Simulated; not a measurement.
# Cd2Hg3O5: a trial structure relaxed, part 2 of 3

Aim: relax a trial structure of Cd2Hg3O5 and see where it ends.

DFT PBE, scalar-relativistic, plane waves, PAW. The steps go on from the part before.

**3. Rough relaxation on the coarse mesh**

File input.yaml:

```yaml
crystal:
  lattice:
    - [1.83379603, 1.05874263, 14.97288189]
    - [-1.83379603, 1.05874263, 14.97288189]
    - [0.0, -2.11748526, 14.97288189]
  atoms:
    - { symbol: Cd, position: [0.3, 0.3, 0.3] }
    - { symbol: Cd, position: [0.7, 0.7, 0.7] }
    - { symbol: Hg, position: [0.1, 0.1, 0.1] }
    - { symbol: Hg, position: [0.5, 0.5, 0.5] }
    - { symbol: Hg, position: [0.9, 0.9, 0.9] }
    - { symbol: O, position: [0.0, 0.0, 0.0] }
    - { symbol: O, position: [0.4, 0.4, 0.4] }
    - { symbol: O, position: [0.8, 0.8, 0.8] }
    - { symbol: O, position: [0.2, 0.2, 0.2] }
    - { symbol: O, position: [0.6, 0.6, 0.6] }
basis:
  ecutwfc: 420
kpoints:
  mp_grid: { grid: [6, 6, 6] }
hamiltonian:
  xc: pbe
scf:
  occupations: { method: gaussian, width: 0.1 }
  lower_state_search: "off"
output:
  forces: true
  stress: true
  eigenvalues: true
relax:
  adjacent_minimum: "off"
  f_tol: 0.04
  max_steps: 70
  cell: { stress_tol: 0.4 }
```

Run with:

```
$ dft run input.yaml --threads 4 --pin off --max-ram 8192MiB --backend cpu --events-out ev --progress --plain --runs-dir out
```

The log of the run:

```text
Warning: RAYON_NUM_THREADS=4 ignored (pool sized by the plan → 4); use --threads N
basis.fft_grid_basis auto: the FFT boxes are laid along the combinations [[1, 0, -1], [0, 1, -1], [0, 0, 1]] of the cell's own vectors, 3.668, 3.668 and 15.122 Å long. The dense box has 25×25×108 points. Along the cell's own vectors, as sized, it would have 108×108×108, 18.66 times as many. Of the 12 symmetry operations that the crystal satisfies within crystal.symmetry.tolerance (time reversal apart; of a slab, those that keep its plane) the dense box along the cell's own vectors carries 12, and the one as laid loses 8 of those. basis.fft_grid_basis: typed keeps the cell's own vectors: state it where this run's energies or levels are differenced outside the engine with another run's, or held beside a run that keeps those vectors.
Engine: dft, x86_64-unknown-linux-gnu
Pseudopotentials: kind: paw
Pseudopotential: Cd, paw, valence charge 20, recommended cutoff 420 eV (normal), Cd.paw
Pseudopotential: Hg, paw, valence charge 20, recommended cutoff 420 eV (normal), Hg.paw
Pseudopotential: O, paw, valence charge 6, recommended cutoff 420 eV (normal), O.paw
Functional definition: PBE
  parameter kappa = 0.804
  parameter beta = 0.06672455060314922
  exchange = pbe_x(kappa = kappa, mu = beta*pi^2/3)
  correlation = pbe_c(beta = beta)
Crystal: 10 atoms, lattice volume = 174.421 Å³
Basis set: ecut = 420 eV, 3393 PW (Γ), FFT grids on a1−a3, a2−a3, a3, exchange–correlation on 50×50×216 points (8 copies of the dense FFT grid, shifted against one another)
Bands: 78, of which v1, the nominal top of the filled ones, is band 65 counted from 1 (64 counted from 0)
Symmetry: 12 space group operations
Space group: R-3m (ITA 166), of the structure as read, at distance tolerance 5.6e-5 Å
k-points: 32 of 216
Non-local potential: Cd, projectors of the file, l = 0: 3, l = 1: 2, l = 2: 2, l = 3: 1
Non-local potential: Hg, projectors of the file, l = 0: 3, l = 1: 2, l = 2: 2, l = 3: 1
Non-local potential: O, projectors of the file, l = 0: 2, l = 1: 2, l = 2: 1
PAW form: soft (Blöchl's): semilocal exchange-correlation on the pseudo side does not see the compensation charge
PAW one-centre angular grid: Cd, 590 points (default); XC on 64 Gauss nodes
PAW one-centre angular grid: Hg, 590 points (default); XC on 64 Gauss nodes
PAW one-centre angular grid: O, 110 points (default); XC on 64 Gauss nodes
Initial density: superposition of atomic densities (neutral atoms: chi_scale 0, normalization atom), corrected by the library's trained network
Initial wavefunctions: pseudopotential atomic-orbital guess
Functional: x = pbe(κ = 0.804, μ = 0.2195149727645171), c = pbe(β = 0.06672455060314922)
SCF iter   1: F=—  HF=-60777.120111 eV  |F-HF|=—  |Δ(HF+E_count)|=         —  Δρ=2.44e-3  dr2=6.28e-2  ethr=1.77e-3  ⟨swp⟩=5.1  Hψ=8123  notcnv=0  defer=38
preconditioner: auto → LDOS  [insulator: Δε(μ)=0.264 eV  Ē_g=11.165 eV  σ=0.100 eV  W_gap=0.76  n_scr=60 (ndim 8)  ℏωp=26.7 eV  f_vac=0.025  D(μ)=2.14/eV (n_scr^D=6)  ε∞_Penn≈6.7  β→1.0]
SCF iter   2: F=—  HF=-60777.123694 eV  |F-HF|=—  |Δ(HF+E_count)|=   3.58e-3  Δρ=3.28e-3  dr2=4.12e-2  ethr=4.83e-5  ⟨swp⟩=2.5  Hψ=3731  notcnv=0  defer=77
SCF iter   3: F=—  HF=-60777.117351 eV  |F-HF|=—  |Δ(HF+E_count)|=   6.34e-3  Δρ=5.74e-4  dr2=1.27e-3  ethr=3.17e-5  ⟨swp⟩=2.0  Hψ=2580  notcnv=0  defer=77
SCF iter   4: F=—  HF=-60777.117296 eV  |F-HF|=—  |Δ(HF+E_count)|=   5.51e-5  Δρ=2.85e-4  dr2=1.44e-4  ethr=9.76e-7  ⟨swp⟩=2.1  Hψ=3546  notcnv=0  defer=77
SCF iter   5: F=—  HF=-60777.117253 eV  |F-HF|=—  |Δ(HF+E_count)|=   4.30e-5  Δρ=6.19e-5  dr2=6.93e-6  ethr=1.11e-7  ⟨swp⟩=2.0  Hψ=3641  notcnv=0  defer=77
SCF iter   6: F=—  HF=-60777.117440 eV  |F-HF|=—  |Δ(HF+E_count)|=   1.87e-4  Δρ=3.33e-5  dr2=1.81e-6  ethr=5.33e-9  ⟨swp⟩=2.0  Hψ=3693  notcnv=0  defer=75
SCF iter   7: F=-60777.117440 eV  HF=-60777.117440 eV  |F-HF|=1.93e-8  |Δ(HF+E_count)|=   3.59e-7  Δρ=5.15e-6  dr2=2.24e-8  ethr=7.69e-11  ⟨swp⟩=8.1  Hψ=11239  notcnv=0
SCF 1 converged in 7 iterations: F = -60777.117440 eV  dr2 = 2.24e-8
relax step   1: F+E_penalty+E_count = -60777.11743967 eV  Δ(F+E_penalty+E_count) = +0.000e0 eV  max|allowed force component| = 3.857e-1 eV/Å  Δτ_max = 0.0000 Å  P = -13.885 GPa  Ω = 174.421 Å³  (7 SCF iters, dr2 threshold 1.00e-7 eV, accepted)
Crystal: 10 atoms, lattice volume = 150.260 Å³
Basis set: ecut = 420 eV, 2945 PW (Γ), FFT grids on a1−a3, a2−a3, a3, exchange–correlation on 50×50×216 points (8 copies of the dense FFT grid, shifted against one another)
Initial density: handed on by an earlier stage of this run
Initial wavefunctions: those handed on with the density
iter 1 solved again at ethr=6.05e-4 eV; its pass at ethr=3.10e-3 eV (dr2=7.87e-1 eV) is discarded
SCF iter   1: F=—  HF=-60778.807774 eV  |F-HF|=—  |Δ(HF+E_count)|=         —  Δρ=1.06e-2  dr2=7.85e-1  ethr=6.05e-4  ⟨swp⟩=1.9  Hψ=10310  notcnv=0
preconditioner: auto → Resta (q_TF=auto, 2.663 Å⁻¹)  ε∞=6.7  [insulator: Δε(μ)=0.146 eV  Ē_g=12.042 eV  σ=0.100 eV  W_gap=0.62  n_scr=60 (ndim 8)  ℏωp=28.7 eV  f_vac=0.001  D(μ)=2.13/eV (n_scr^D=6)  ε∞_Penn≈6.7]
SCF iter   2: F=—  HF=-60778.739739 eV  |F-HF|=—  |Δ(HF+E_count)|=   6.80e-2  Δρ=6.32e-3  dr2=3.38e-1  ethr=6.04e-4  ⟨swp⟩=2.2  Hψ=2682  notcnv=0
SCF iter   3: F=—  HF=-60778.699603 eV  |F-HF|=—  |Δ(HF+E_count)|=   4.01e-2  Δρ=1.46e-3  dr2=8.31e-3  ethr=2.60e-4  ⟨swp⟩=1.0  Hψ=2880  notcnv=0  defer=29
SCF iter   4: F=—  HF=-60778.698986 eV  |F-HF|=—  |Δ(HF+E_count)|=   6.17e-4  Δρ=6.33e-4  dr2=6.54e-4  ethr=6.39e-6  ⟨swp⟩=2.1  Hψ=3520  notcnv=0  defer=29
SCF iter   5: F=—  HF=-60778.699206 eV  |F-HF|=—  |Δ(HF+E_count)|=   2.19e-4  Δρ=1.53e-4  dr2=7.03e-5  ethr=5.03e-7  ⟨swp⟩=2.0  Hψ=4106  notcnv=0  defer=29
SCF iter   6: F=—  HF=-60778.699206 eV  |F-HF|=—  |Δ(HF+E_count)|=   4.33e-8  Δρ=3.78e-5  dr2=4.37e-6  ethr=5.41e-8  ⟨swp⟩=2.0  Hψ=3512  notcnv=0  defer=29
SCF iter   7: F=-60778.699206 eV  HF=-60778.699206 eV  |F-HF|=1.91e-8  |Δ(HF+E_count)|=   5.51e-7  Δρ=9.79e-6  dr2=1.84e-7  ethr=7.69e-10  ⟨swp⟩=9.8  Hψ=11514  notcnv=0
SCF 2 converged in 7 iterations: F = -60778.699206 eV  dr2 = 1.84e-7
relax step   2: F+E_penalty+E_count = -60778.69920605 eV  Δ(F+E_penalty+E_count) = -1.582e0 eV  max|allowed force component| = 3.321e-1 eV/Å  Δτ_max = 0.0442 Å  P = -4.206 GPa  Ω = 150.260 Å³  energy of the carried Pulay correction = +6.490e-2 eV  (7 SCF iters, dr2 threshold 1.00e-6 eV, accepted)
Crystal: 10 atoms, lattice volume = 141.153 Å³
Basis set: ecut = 420 eV, 2759 PW (Γ), FFT grids on a1−a3, a2−a3, a3, exchange–correlation on 50×50×216 points (8 copies of the dense FFT grid, shifted against one another)
iter 1 solved again at ethr=2.37e-4 eV; its pass at ethr=3.10e-3 eV (dr2=3.08e-1 eV) is discarded
SCF iter   1: F=—  HF=-60778.866675 eV  |F-HF|=—  |Δ(HF+E_count)|=         —  Δρ=2.00e-2  dr2=3.14e-1  ethr=2.37e-4  ⟨swp⟩=2.2  Hψ=10419  notcnv=0
preconditioner: auto → Kerker (q_TF=auto, 2.691 Å⁻¹)  [metal: Δε(μ)=0.049 eV  Ē_g=12.440 eV  σ=0.100 eV  W_gap=0.26  n_scr=58 (ndim 8)  ℏωp=29.7 eV  f_vac=0.001  D(μ)=1.99/eV (n_scr^D=6)]
SCF iter   2: F=—  HF=-60778.820298 eV  |F-HF|=—  |Δ(HF+E_count)|=   4.64e-2  Δρ=1.06e-2  dr2=1.21e-1  ethr=2.37e-4  ⟨swp⟩=2.0  Hψ=2572  notcnv=0
SCF iter   3: F=—  HF=-60778.805508 eV  |F-HF|=—  |Δ(HF+E_count)|=   1.48e-2  Δρ=1.32e-3  dr2=1.95e-2  ethr=9.28e-5  ⟨swp⟩=2.0  Hψ=4163  notcnv=0
SCF iter   4: F=—  HF=-60778.804097 eV  |F-HF|=—  |Δ(HF+E_count)|=   1.41e-3  Δρ=6.48e-4  dr2=1.00e-2  ethr=1.50e-5  ⟨swp⟩=1.0  Hψ=2496  notcnv=0
SCF iter   5: F=—  HF=-60778.803067 eV  |F-HF|=—  |Δ(HF+E_count)|=   1.03e-3  Δρ=5.07e-4  dr2=4.21e-3  ethr=7.72e-6  ⟨swp⟩=1.0  Hψ=2508  notcnv=0
SCF iter   6: F=—  HF=-60778.802603 eV  |F-HF|=—  |Δ(HF+E_count)|=   4.64e-4  Δρ=3.41e-4  dr2=9.34e-4  ethr=3.24e-6  ⟨swp⟩=1.0  Hψ=2865  notcnv=0
SCF iter   7: F=—  HF=-60778.802804 eV  |F-HF|=—  |Δ(HF+E_count)|=   2.01e-4  Δρ=1.60e-4  dr2=2.62e-4  ethr=7.19e-7  ⟨swp⟩=2.0  Hψ=2709  notcnv=0
SCF iter   8: F=—  HF=-60778.802786 eV  |F-HF|=—  |Δ(HF+E_count)|=   1.77e-5  Δρ=6.11e-5  dr2=4.28e-5  ethr=2.02e-7  ⟨swp⟩=1.8  Hψ=2920  notcnv=0
SCF iter   9: F=—  HF=-60778.802782 eV  |F-HF|=—  |Δ(HF+E_count)|=   4.52e-6  Δρ=2.67e-5  dr2=5.86e-6  ethr=3.29e-8  ⟨swp⟩=1.5  Hψ=2300  notcnv=0
SCF iter  10: F=-60778.802781 eV  HF=-60778.802781 eV  |F-HF|=2.35e-7  |Δ(HF+E_count)|=   7.93e-7  Δρ=1.02e-5  dr2=4.14e-7  ethr=7.69e-10  ⟨swp⟩=7.0  Hψ=11328  notcnv=0
SCF 3 converged in 10 iterations: F = -60778.802781 eV  dr2 = 4.14e-7
relax step   3: F+E_penalty+E_count = -60778.80278072 eV  Δ(F+E_penalty+E_count) = -1.036e-1 eV  max|allowed force component| = 3.034e-1 eV/Å  Δτ_max = 0.1777 Å  P = +2.643 GPa  Ω = 141.153 Å³  energy of the carried Pulay correction = +9.195e-2 eV  (10 SCF iters, dr2 threshold 1.00e-6 eV, accepted)
[... 15 lines left out ...]
relax step   4: F+E_penalty+E_count = -60778.84962758 eV  Δ(F+E_penalty+E_count) = -4.685e-2 eV  max|allowed force component| = 1.583e-2 eV/Å  Δτ_max = 0.0684 Å  P = -0.108 GPa  Ω = 144.321 Å³  energy of the carried Pulay correction = +8.236e-2 eV  (10 SCF iters, dr2 threshold 1.00e-6 eV, accepted)
[... 12 lines left out ...]
relax step   5: F+E_penalty+E_count = -60778.81516708 eV  Δ(F+E_penalty+E_count) = +3.446e-2 eV  max|allowed force component| = 1.464e-2 eV/Å  Δτ_max = 0.0000 Å  P = -0.539 GPa  Ω = 144.321 Å³  stress off target by 5.57e-1 GPa  SCF on the basis re-selected at this cell (its energy is not comparable with the rows above)  (7 SCF iters)
[... 12 lines left out ...]
relax step   6: F+E_penalty+E_count = -60778.81830750 eV  Δ(F+E_penalty+E_count) = -3.140e-3 eV  max|allowed force component| = 7.010e-3 eV/Å  Δτ_max = 0.0030 Å  P = +0.044 GPa  Ω = 143.616 Å³  energy of the carried Pulay correction = +1.994e-3 eV  (6 SCF iters, dr2 threshold 7.75e-7 eV, accepted)
iter 1 solved again at ethr=7.11e-8 eV; its pass at ethr=3.10e-3 eV (dr2=9.24e-5 eV) is discarded
SCF iter   1: F=—  HF=-60778.816380 eV  |F-HF|=—  |Δ(HF+E_count)|=         —  Δρ=3.55e-5  dr2=9.84e-7  ethr=7.11e-8  ⟨swp⟩=3.0  Hψ=13968  notcnv=0
preconditioner: auto → Kerker (q_TF=auto, 2.683 Å⁻¹)  [metal: Δε(μ)=0.062 eV  Ē_g=12.295 eV  σ=0.100 eV  W_gap=0.34  n_scr=60 (ndim 8)  ℏωp=29.4 eV  f_vac=0.002  D(μ)=1.85/eV (n_scr^D=6)]
SCF iter   2: F=—  HF=-60778.816359 eV  |F-HF|=—  |Δ(HF+E_count)|=   2.13e-5  Δρ=1.87e-5  dr2=5.37e-7  ethr=7.57e-10  ⟨swp⟩=2.0  Hψ=3850  notcnv=0
SCF iter   3: F=—  HF=-60778.816359 eV  |F-HF|=—  |Δ(HF+E_count)|=   2.67e-7  Δρ=4.66e-6  dr2=2.65e-7  ethr=4.13e-10  ⟨swp⟩=2.2  Hψ=3087  notcnv=0
SCF iter   4: F=—  HF=-60778.816359 eV  |F-HF|=—  |Δ(HF+E_count)|=   1.48e-8  Δρ=2.20e-6  dr2=1.29e-7  ethr=2.04e-10  ⟨swp⟩=1.7  Hψ=2537  notcnv=0
SCF iter   5: F=—  HF=-60778.816359 eV  |F-HF|=—  |Δ(HF+E_count)|=   1.32e-8  Δρ=1.53e-6  dr2=4.19e-8  ethr=9.93e-11  ⟨swp⟩=1.0  Hψ=2496  notcnv=0
SCF iter   6: F=-60778.816359 eV  HF=-60778.816359 eV  |F-HF|=2.86e-9  |Δ(HF+E_count)|=   2.42e-9  Δρ=1.16e-6  dr2=3.76e-9  ethr=4.92e-12  ⟨swp⟩=3.3  Hψ=7857  notcnv=0
SCF 7 converged in 6 iterations: F = -60778.816359 eV  dr2 = 3.76e-9
relax step   7: F+E_penalty+E_count = -60778.81635878 eV  Δ(F+E_penalty+E_count) = +1.949e-3 eV  max|allowed force component| = 6.450e-3 eV/Å  Δτ_max = 0.0000 Å  P = +0.030 GPa  Ω = 143.616 Å³  stress off target by 3.28e-2 GPa  SCF on the basis re-selected at this cell (its energy is not comparable with the rows above)  (6 SCF iters)
basis re-selected at this cell: Δ(F+E_penalty+E_count) = +1.949e-3 eV, ΔP = -0.014 GPa vs the last step (what re-selecting the basis moved, of the pressure what is left beyond the Pulay correction that the steps carried, after the strain that the cell walked since its last selection, with what the two solves' SCF thresholds leave and, on support functions, any second-order correction that the steps lacked; it is no measure of the basis error at this ecutwfc). This SCF's stress stands 3.28e-2 GPa from its target on what of the cell is left free (relax.cell.stress_tol is 4.00e-1 GPa) and its largest allowed force component is 6.45e-3 eV/Å (relax.f_tol is 4.00e-2 eV/Å): within both
SCF converged after 6 iterations
Free energy (F): -60778.816359 eV
Harris-Foulkes:  -60778.816359 eV  (|F-HF|=2.86e-9)
Internal energy: -60778.807089 eV  (E = F + TS)
E sigma→0 (E₀):  -60778.811724 eV
Entropy (-TS):   -0.009270 eV (-0.927 meV/atom)
Fermi energy:    12.268292 eV
--- Per-component energies (eV) ---
  E_band       = -1869.690551
  E_kinetic    = 3679.250047
  E_local      = -14459.105772  (includes V_loc(G=0)·N_el)
  E_nonlocal   = 538.822223
  E_hartree    = 6322.601495
  E_xc         = -1375.835982
  E_vxc        = -1690.713456  (∫ρ·V_xc dr)
  E_paw        = -38791.723115  (= ΣΔE_a)
  E_vpaw       = -2583.160921  (= ΣTr[D̂ρ^β])
  E_aug_tail   = 0.014015  (compensation charges beyond the density's cutoff)
  E_ewald      = -16692.830000
  E_smearing   = -0.009270  (= −TS)
  E_closure    = -0.000000  (closes the sum)
  Σ components = -60778.816359   (vs F -60778.816359, Δ=0.00e0)
--- Forces (eV/Å), atoms counted from 1 ---
  atom   1  Cd     0.00000000     0.00000000     0.00645004
  atom   2  Cd    -0.00000000    -0.00000000    -0.00645004
  atom   3  Hg     0.00000000    -0.00000000    -0.00080564
  atom   4  Hg     0.00000000     0.00000000     0.00000000
  atom   5  Hg    -0.00000000     0.00000000     0.00080564
  atom   6  O      0.00000000     0.00000000    -0.00000000
  atom   7  O      0.00000000     0.00000000     0.00066441
  atom   8  O     -0.00000000    -0.00000000    -0.00037289
  atom   9  O      0.00000000     0.00000000     0.00037289
  atom  10  O     -0.00000000    -0.00000000    -0.00066441
  max |Σ_I F_I| component: 4.07e-19 eV/Å
--- Stress (GPa, compression-positive) ---
        0.032850       0.000000       0.000000
        0.000000       0.032850       0.000000
        0.000000       0.000000       0.025096
  P = ⅓ Tr σ = 0.0303 GPa (0.303 kbar)
--- Band table (eV; the first three rows and the last of 32) ---
  k-point 0: bands = ["-100.8927", "-100.8672", "-100.8672", "-88.3772", "-88.3768", "-49.4851", "-49.4782", "-49.4608", "-49.4608", "-49.4596", "-49.4596", "-49.4010", "-49.4010", "-49.3949", "-49.3752", "-49.3752", "-49.3752", "-49.3752", "-49.3730", "-49.3723", "-5.0999", "-4.8640", "-4.8383", "-4.5542", "-4.3424", "4.8256", "5.0161", "5.0161", "5.1095", "5.3481", "5.3481", "5.5269", "5.5411", "5.5411", "5.7651", "5.7651", "6.1173", "6.1609", "6.1609", "6.5212", "6.5212", "6.5779", "6.8014", "6.8014", "7.0911", "7.0911", "7.1883", "7.1883", "7.3540", "7.3540", "8.4109", "8.4978", "8.6653", "8.7926", "10.5174", "10.6326", "10.6670", "10.6670", "11.2130", "11.2130", "11.2623", "11.2623", "11.9659", "11.9659", "12.1322", "12.1322", "13.0308", "13.3175", "15.4152", "15.7206", "18.1831", "19.2066", "22.7802", "22.8015", "23.6516", "23.6516", "23.7764", "23.7764"]
  k-point 1: bands = ["-100.8926", "-100.8672", "-100.8672", "-88.3771", "-88.3768", "-49.4845", "-49.4785", "-49.4627", "-49.4616", "-49.4614", "-49.4600", "-49.4039", "-49.4017", "-49.3945", "-49.3781", "-49.3780", "-49.3760", "-49.3760", "-49.3727", "-49.3722", "-4.9674", "-4.7777", "-4.7393", "-4.5397", "-4.3378", "4.9668", "5.0820", "5.1093", "5.2283", "5.3109", "5.4232", "5.4362", "5.5058", "5.7304", "5.7746", "5.7800", "6.1024", "6.2690", "6.2748", "6.4199", "6.5359", "6.6284", "6.7108", "6.8623", "6.9569", "6.9924", "7.1572", "7.2049", "7.3667", "7.4006", "8.4713", "8.5483", "8.6801", "8.9481", "9.3542", "10.5876", "10.7055", "10.7544", "10.8172", "10.8434", "11.0517", "11.3488", "11.4946", "11.7070", "12.1333", "12.6540", "13.8635", "14.4404", "15.8835", "16.6638", "18.4552", "19.0969", "21.8999", "22.2212", "22.2733", "22.6512", "23.2095", "23.7928"]
  k-point 2: bands = ["-100.8925", "-100.8670", "-100.8670", "-88.3769", "-88.3766", "-49.4831", "-49.4792", "-49.4665", "-49.4655", "-49.4626", "-49.4609", "-49.4097", "-49.4033", "-49.3938", "-49.3838", "-49.3835", "-49.3775", "-49.3775", "-49.3721", "-49.3719", "-4.7083", "-4.6217", "-4.5285", "-4.4872", "-4.3172", "4.9964", "5.0637", "5.1146", "5.1879", "5.4014", "5.4716", "5.5197", "5.7588", "5.7667", "5.8151", "5.8214", "6.0674", "6.1504", "6.2846", "6.3273", "6.4745", "6.7024", "6.9123", "6.9773", "7.1598", "7.2139", "7.3410", "7.3656", "7.3832", "7.4748", "8.4461", "8.5906", "8.6878", "8.8825", "9.1113", "9.8206", "9.9748", "10.2375", "10.2596", "10.7027", "11.1343", "11.3938", "11.5994", "11.8177", "12.0908", "14.4041", "14.5617", "15.1731", "15.9935", "17.4043", "18.5563", "19.4101", "19.7101", "20.0928", "20.6589", "21.0101", "21.3306", "23.2164"]
  k-point 31: bands = ["-100.8927", "-100.8672", "-100.8672", "-88.3772", "-88.3768", "-49.4851", "-49.4783", "-49.4608", "-49.4608", "-49.4596", "-49.4596", "-49.4010", "-49.4010", "-49.3949", "-49.3752", "-49.3752", "-49.3752", "-49.3752", "-49.3730", "-49.3723", "-5.0801", "-4.9636", "-4.6753", "-4.6515", "-4.3283", "4.7849", "5.0155", "5.0155", "5.2119", "5.3498", "5.3498", "5.4710", "5.5418", "5.5418", "5.7647", "5.7647", "6.0956", "6.1497", "6.1497", "6.5401", "6.5401", "6.5867", "6.7960", "6.7960", "7.0873", "7.0873", "7.1865", "7.1865", "7.3551", "7.3551", "8.3714", "8.4847", "8.5642", "9.2532", "9.6725", "10.7662", "10.7662", "10.9101", "10.9101", "11.6469", "11.6469", "11.7021", "11.7170", "11.7170", "11.9864", "12.2004", "12.2004", "14.4198", "14.4559", "16.2319", "17.7090", "20.3506", "20.7713", "23.3705", "23.3705", "24.6670", "24.6670", "24.6703"]
--- Relaxed structure (5 steps of the walk, 5 accepted, 2 SCFs on fresh bases) ---
  F+E_penalty+E_count = -60778.81635878 eV   max|allowed force component| = 6.450e-3 eV/Å   (the final SCF, on the basis selected at the relaxed cell)
  cell:  # Å, volume = 143.6163 Å³
    - [1.7145254339138238, 0.9898817208026072, 14.103445820762897]
    - [-1.7145254339138238, 0.9898817208026072, 14.103445820762897]
    - [1.1638468410294964e-33, -1.9797634416052146, 14.103445820762897]
  atoms:
    - { symbol: Cd, position: [0.3013019239756875, 0.3013019239756875, 0.30130192397568745] }
    - { symbol: Cd, position: [0.6986980760243123, 0.6986980760243123, 0.6986980760243122] }
    - { symbol: Hg, position: [0.09818257546391936, 0.09818257546391936, 0.09818257546391934] }
    - { symbol: Hg, position: [0.5, 0.5, 0.5] }
    - { symbol: Hg, position: [0.9018174245360806, 0.9018174245360806, 0.9018174245360806] }
    - { symbol: O, position: [-2.172331646874819e-19, -2.1723316468747307e-19, -2.172331646874769e-19] }
    - { symbol: O, position: [0.39651681890593515, 0.39651681890593515, 0.39651681890593515] }
    - { symbol: O, position: [0.7990544237998608, 0.7990544237998608, 0.7990544237998608] }
    - { symbol: O, position: [0.20094557620013925, 0.20094557620013925, 0.20094557620013923] }
    - { symbol: O, position: [0.6034831810940647, 0.6034831810940647, 0.6034831810940646] }
```

Wall time 69 s (4 threads of Intel Xeon at 2.70GHz, shared host); peak memory 0.84 GiB.

Step by step:

```csv
step,E - E(step 1) (eV/cell),largest force component (eV/Å),pressure (GPa),volume (Å³)
1,0.0000,0.3857,-13.89,174.42
2,-1.5818,0.3321,-4.21,150.26
3,-1.6853,0.3034,2.64,141.15
4,-1.7322,0.0158,-0.11,144.32
5,-1.6977,0.0146,-0.54,144.32
6,-1.7009,0.0070,0.04,143.62
7,-1.6989,0.0065,0.03,143.62
```

Step 1 is the start. Steps 5, 7 each repeat the geometry before them on a plane-wave basis chosen anew, so the energy can jump there without any move.

Lengths and angles in the start's conventional setting:

|  | before | after | change |
| --- | --- | --- | --- |
| a (Å) | 3.668 | 3.429 | -6.5 % |
| b (Å) | 3.668 | 3.429 | -6.5 % |
| c (Å) | 44.919 | 42.310 | -5.8 % |
| volume (Å³/atom) | 17.44 | 14.36 | -17.7 % |
| shortest distance (Å) | 2.593 | 2.378 | -8.3 % |
| space group (0.01 Å) | R-3m | R-3m | same |

Forces and stress were held to the start's 12 operations: a distortion of lower symmetry was not tested.

(Part 2 of 3 ends here.)
